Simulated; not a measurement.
# C2H6O2Si: energies of removing a hydrogen in Python

The task is energies of removing a hydrogen, for C2H6O2Si.

Program: an electronic-structure code through its Python package. Level of theory: MP2/def2-SVP. These are calculated values, not measurements.

### Step 1. The structure

Bond lengths: C1–O2 1.370 Å, O2–C3 1.453 Å, C3–O4 1.369 Å, C3–Si5 1.895 Å, O4–Si5 1.583 Å, C1–H6 1.091 Å, C1–H7 1.085 Å, C1–H8 1.159 Å, C3–H9 1.074 Å, Si5–H10 1.448 Å, Si5–H11 1.495 Å. Angles (14 of 20 angles, heavy atoms first): C1–O2–C3 112.5°, O2–C3–O4 117.5°, O2–C3–Si5 116.3°, O4–C3–Si5 55.2°, C3–O4–Si5 79.5°, C3–Si5–O4 45.3°, O2–C1–H6 113.7°, O2–C1–H7 111.4°, O2–C1–H8 108.3°, O2–C3–H9 115.5°, O4–C3–H9 122.9°, Si5–C3–H9 115.1°, C3–Si5–H10 118.4°, C3–Si5–H11 119.3°.

The script reads c2h6o2si.xyz:

```xyz
11

C    -1.04670    0.55010    1.46580
O     0.20440    0.28670    0.97260
C     0.25350    0.34180   -0.47900
O    -0.21410   -0.74450   -1.16830
Si    1.34710   -0.94940   -1.33190
H    -1.81400   -0.13780    1.10620
H    -1.04580    0.58330    2.55070
H    -1.36030    1.60890    1.11350
H     0.29820    1.32770   -0.90330
H     1.71800   -0.73160   -2.71410
H     1.72500   -2.19210   -0.59160
```

### Step 2. The code

File c2h6o2si_bde.py:

```python
"""X-H bond energies of C2H6O2Si without relaxation."""

import dft as az

params = {
    "basis": "def2-SVP",
    "method": "MP2",
}


def single_point(molecule, charge=0, unpaired=0):
    calc = molecule.calculation().basis(gaussian=params["basis"]).correlation(params["method"])
    if charge:
        calc = calc.charge(charge)
    if unpaired:
        calc = calc.spin("collinear", total=unpaired)
    report = calc.run(threads=1).report
    if report["published_state_doubts"]:
        print("  doubts:", report["published_state_doubts"])
    return report["free_energy_ev"]

def without(molecule, index):
    rest = az.Crystal.molecule()
    for i, site in enumerate(molecule.cartesian_sites):
        if i != index:
            rest = rest.atom(site.symbol, site.position_ang)
    return rest


def main() -> None:
    mol = az.Crystal.molecule_from_extxyz("c2h6o2si.xyz")

    whole = single_point(mol, 0)
    hydrogen = single_point(az.Crystal.molecule().atom("H", (0, 0, 0)), 0, 1)
    print(f"E(molecule) = {whole:.5f} eV, E(H) = {hydrogen:.5f} eV")
    for index in [7, 8, 10]:
        radical = single_point(without(mol, index), 0, 1)
        print(f"H{index}: homolysis {96.485332 * (radical + hydrogen - whole):.1f} kJ/mol")


if __name__ == "__main__":
    main()
```

### Step 3. What the engine is handed

The package turns the script's settings into the engine's input (first run):

```yaml
crystal:
  periodic: [false, false, false]
  atoms:
    - { symbol: C, position_ang: [-1.0467, 0.5501, 1.4658] }
    - { symbol: O, position_ang: [0.2044, 0.2867, 0.9726] }
    - { symbol: C, position_ang: [0.2535, 0.3418, -0.479] }
    - { symbol: O, position_ang: [-0.2141, -0.7445, -1.1683] }
    - { symbol: Si, position_ang: [1.3471, -0.9494, -1.3319] }
    - { symbol: H, position_ang: [-1.814, -0.1378, 1.1062] }
    - { symbol: H, position_ang: [-1.0458, 0.5833, 2.5507] }
    - { symbol: H, position_ang: [-1.3603, 1.6089, 1.1135] }
    - { symbol: H, position_ang: [0.2982, 1.3277, -0.9033] }
    - { symbol: H, position_ang: [1.718, -0.7316, -2.7141] }
    - { symbol: H, position_ang: [1.725, -2.1921, -0.5916] }
basis:
  gaussian:
    orbitals: def2-SVP
correlation:
  method: mp2
```

### Step 4. Running it

Launch:

```bash
$ python c2h6o2si_bde.py
```

Log:

```text
E(molecule) = -14102.79657 eV, E(H) = -13.58606 eV
H7: homolysis 419.0 kJ/mol
H8: homolysis 415.3 kJ/mol
H10: homolysis 367.1 kJ/mol
```

Wall time 13 s (1 thread of Arm Neoverse V1, shared host); peak memory 0.28 GiB.

### Step 5. Inputs of later runs

The engine's inputs for some of the other runs:

Run 2, against run 1:

```diff
@@ -4,11 +4 @@
-    - { symbol: C, position_ang: [-1.0467, 0.5501, 1.4658] }
-    - { symbol: O, position_ang: [0.2044, 0.2867, 0.9726] }
-    - { symbol: C, position_ang: [0.2535, 0.3418, -0.479] }
-    - { symbol: O, position_ang: [-0.2141, -0.7445, -1.1683] }
-    - { symbol: Si, position_ang: [1.3471, -0.9494, -1.3319] }
-    - { symbol: H, position_ang: [-1.814, -0.1378, 1.1062] }
-    - { symbol: H, position_ang: [-1.0458, 0.5833, 2.5507] }
-    - { symbol: H, position_ang: [-1.3603, 1.6089, 1.1135] }
-    - { symbol: H, position_ang: [0.2982, 1.3277, -0.9033] }
-    - { symbol: H, position_ang: [1.718, -0.7316, -2.7141] }
-    - { symbol: H, position_ang: [1.725, -2.1921, -0.5916] }
+    - { symbol: H, position_ang: [0.0, 0.0, 0.0] }
@@ -17,0 +8,3 @@
+magnetization:
+  spin_polarized: true
+  initial_magnetization: 1.0
```

Run 3, against run 1:

```diff
@@ -11 +10,0 @@
-    - { symbol: H, position_ang: [-1.3603, 1.6089, 1.1135] }
@@ -17,0 +17,3 @@
+magnetization:
+  spin_polarized: true
+  initial_magnetization: 1.0
```

Run 5, against run 1:

```diff
@@ -14 +13,0 @@
-    - { symbol: H, position_ang: [1.725, -2.1921, -0.5916] }
@@ -17,0 +17,3 @@
+magnetization:
+  spin_polarized: true
+  initial_magnetization: 1.0
```

### Step 6. What the script built

Run 5 starts from these 10 atoms:

```xyz
10

C    -1.047    0.550    1.466
O     0.204    0.287    0.973
C     0.254    0.342   -0.479
O    -0.214   -0.745   -1.168
Si    1.347   -0.949   -1.332
H    -1.814   -0.138    1.106
H    -1.046    0.583    2.551
H    -1.360    1.609    1.113
H     0.298    1.328   -0.903
H     1.718   -0.732   -2.714
```

### Step 7. The engine's runs

From the records of these 5 runs:

```
run    system  unpaired or total moment  energy (eV)  <S²>  iterations in all  CPU time (s)
  1  C2H6O2Si                   not set  -14102.7966  0.00                 12           1.7
  2         H                         1     -13.5861  0.75                  8          0.01
  3  C2H5O2Si                         1  -14084.8676  0.76                 22           3.8
  4  C2H5O2Si                         1  -14084.9059  0.76                 24           3.6
  5  C2H5O2Si                         1  -14085.4054  0.78                 21           3.7
```

Totals carry meaning only in balanced differences at one level of theory.

### Step 8. Summary of results

| quantity | value |
| --- | --- |
| weakest bond to hydrogen among those tried (homolysis) | H10 (counted from 0), 367.1 kJ/mol |
| runs compared | 5 |

What this shows: Atoms are numbered as in the script, from 0. The fragments aren't relaxed and zero-point energy is left out, so these aren't bond dissociation enthalpies. All 5 runs converged (8 to 24 cycles). The geometry is a force-field or estimated start, not a minimum of this method, and the basis set is short of its limit. All parts are taken at fixed geometry, without zero-point energy.
